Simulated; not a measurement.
# InCu: from a guess to a relaxed structure, part 3 of 3

The task: take a trial cell of InCu to zero force and stress.

DFT PBE, scalar-relativistic, plane waves, PAW. The steps go on from the part before.

## Step 4: Final relaxation

The end of the coarse run is made exact in the group found at a tolerance of 0.06 Å and reduced to its primitive cell.

File input.yaml:

```yaml
crystal:
  lattice:
    - [0.0, 2.7304734162, 2.7304734162]
    - [2.7304734162, 0.0, 2.7304734162]
    - [2.7304734162, 2.7304734162, 0.0]
  atoms:
    - { symbol: In, position: [0.5, 0.5, 0.5] }
    - { symbol: Cu, position: [0.0, 0.0, 0.0] }
basis:
  ecutwfc: 420
kpoints:
  mp_grid: { grid: [18, 18, 18] }
hamiltonian:
  xc: pbe
scf:
  occupations: { method: gaussian, width: 0.1 }
output:
  forces: true
  stress: true
  eigenvalues: true
relax:
  adjacent_minimum: "off"
  f_tol: 0.01
  max_steps: 80
  cell: { stress_tol: 0.05 }
```

Command:

```sh
$ dft run input.yaml --threads 1 --pin off --max-ram 2560MiB --backend cpu --events-out ev --progress --plain --runs-dir out
```

What it wrote (excerpt; [...] marks lines left out):

```text
Warning: RAYON_NUM_THREADS=1 ignored (pool sized by the plan → 1); use --threads N
[...]
Pseudopotentials: kind: paw
Pseudopotential: In, paw, valence charge 13, recommended cutoff 420 eV (normal), In.paw
Pseudopotential: Cu, paw, valence charge 19, recommended cutoff 420 eV (normal), Cu.paw
Functional definition: PBE
[...]
Crystal: 2 atoms, lattice volume = 40.714 Å³
[...]
--- Relaxed structure (1 steps of the walk, 1 accepted, 1 SCFs on fresh bases) ---
  F+E_penalty+E_count = -12222.52782318 eV   max|allowed force component| = 3.266e-28 eV/Å   (the final SCF, on the basis selected at the relaxed cell)
  cell:  # Å, volume = 40.7140 Å³
    - [0.0, 2.7304734162, 2.7304734162]
    - [2.7304734162, 0.0, 2.7304734162]
    - [2.7304734162, 2.7304734162, 0.0]
  atoms:
    - { symbol: In, position: [0.5000000000000001, 0.5000000000000001, 0.5000000000000001] }
    - { symbol: Cu, position: [0.0, 0.0, 0.0] }
```

It took 18 s on 1 thread of Arm Neoverse V2, shared host; peak memory 0.43 GiB.

Step by step:

```
step  E - E(step 1) (eV/cell)  largest force component (eV/Å)  pressure (GPa)  volume (Å³)
   1                   0.0000                          0.0000           -0.01        40.71
   2                   0.0000                          0.0000           -0.01        40.71
```

Step 1 is the start. Step 2 repeats the geometry before it on a plane-wave basis chosen anew for that cell, so its energy need not be comparable with the rows above.

Lengths and angles in the start's conventional setting:

|  | before | after | change |
| --- | --- | --- | --- |
| a (Å) | 5.461 | 5.461 | 0.0 % |
| b (Å) | 5.461 | 5.461 | 0.0 % |
| c (Å) | 5.461 | 5.461 | 0.0 % |
| volume (Å³/atom) | 20.36 | 20.36 | 0.0 % |
| shortest distance (Å) | 2.730 | 2.730 | 0.0 % |
| space group (0.01 Å) | Fm-3m | Fm-3m | same |

The run keeps the 48 symmetry operations of the start, so it could not have lowered the symmetry.

## Step 5: Changed: dispersion d3bjatm

input.yaml, as its differences from that of step 4:

```diff
@@ -14,2 +14,3 @@
   xc: pbe
+  dispersion: d3bjatm
 scf:
@@ -18,8 +19,3 @@
   forces: true
+  eigenvalues: true
   stress: true
-  eigenvalues: true
-relax:
-  adjacent_minimum: "off"
-  f_tol: 0.01
-  max_steps: 80
-  cell: { stress_tol: 0.05 }
```

Command:

```sh
$ dft run input.yaml --threads 1 --pin off --max-ram 2560MiB --backend cpu --events-out ev --progress --plain --runs-dir out
```

What it wrote (excerpt; [...] marks lines left out):

```text
Warning: RAYON_NUM_THREADS=1 ignored (pool sized by the plan → 1); use --threads N
[...]
[... 4 set-up lines as earlier in the session ...]
[...]
Crystal: 2 atoms, lattice volume = 40.714 Å³
[...]
--- Stress (GPa, compression-positive) ---
       -2.660891       0.000000       0.000000
        0.000000      -2.660891      -0.000000
        0.000000       0.000000      -2.660891
  P = ⅓ Tr σ = -2.6609 GPa (-26.609 kbar)
--- Band table (eV; the first three rows and the last of 195) ---
  k-point 0: bands = ["-101.5451", "-58.9286", "-58.9286", "-58.9286", "-3.3465", "-3.3465", "-3.3088", "-3.3088", "-3.3088", "2.0599", "8.2476", "8.2476", "8.2476", "8.3334", "8.3334", "16.0028", "16.0028", "16.0028", "20.3094", "20.4037"]
[...]
```

Run time: 7 s. Hardware: 1 thread of Arm Neoverse V2, shared host; peak memory 0.41 GiB.

| run | ending | energy change | pressure (GPa) | gap (eV) | force (eV/Å) | cycles | time |
| --- | --- | --- | --- | --- | --- | --- | --- |
| step 4 | converged | 0 | 0.0 | 0.00 | 0.00 | - | 18 s |
| variant | converged | -358.0 meV/atom (offset of the dispersion model) | -2.7 | 0.00 | 0.00 | 7 | 7 s |

Changing the dispersion term moves the energy by -358.0 meV/atom, and the pressure goes from 0.0 to -2.7 GPa. The dispersion term adds attraction between atoms and pulls the pressure down.

## Step 6: Results

What follows sums up all 3 parts. Changes of volume or cell count from the first structure of part 1.

```
                              quantity                                                                      value
symmetry at the end (tolerance 0.05 Å)                                                space group Fm-3m (No. 225)
                     conventional cell  a = 5.461 Å, b = 5.461 Å, c = 5.461 Å, α = 90.00°, β = 90.00°, γ = 90.00°
                                volume                                                              20.36 Å³/atom
              energy over the elements                                                              +0.25 eV/atom
                       gap on the mesh                                                               none (metal)
```

**Reading.** The space group Fm-3m (No. 225) is kept, and the volume per atom grows by 31.4 % from the first guess. The formation energy is positive, so the separate elements lie lower. No finished test with a distortion of lower symmetry is shown, so the end may be a saddle point.
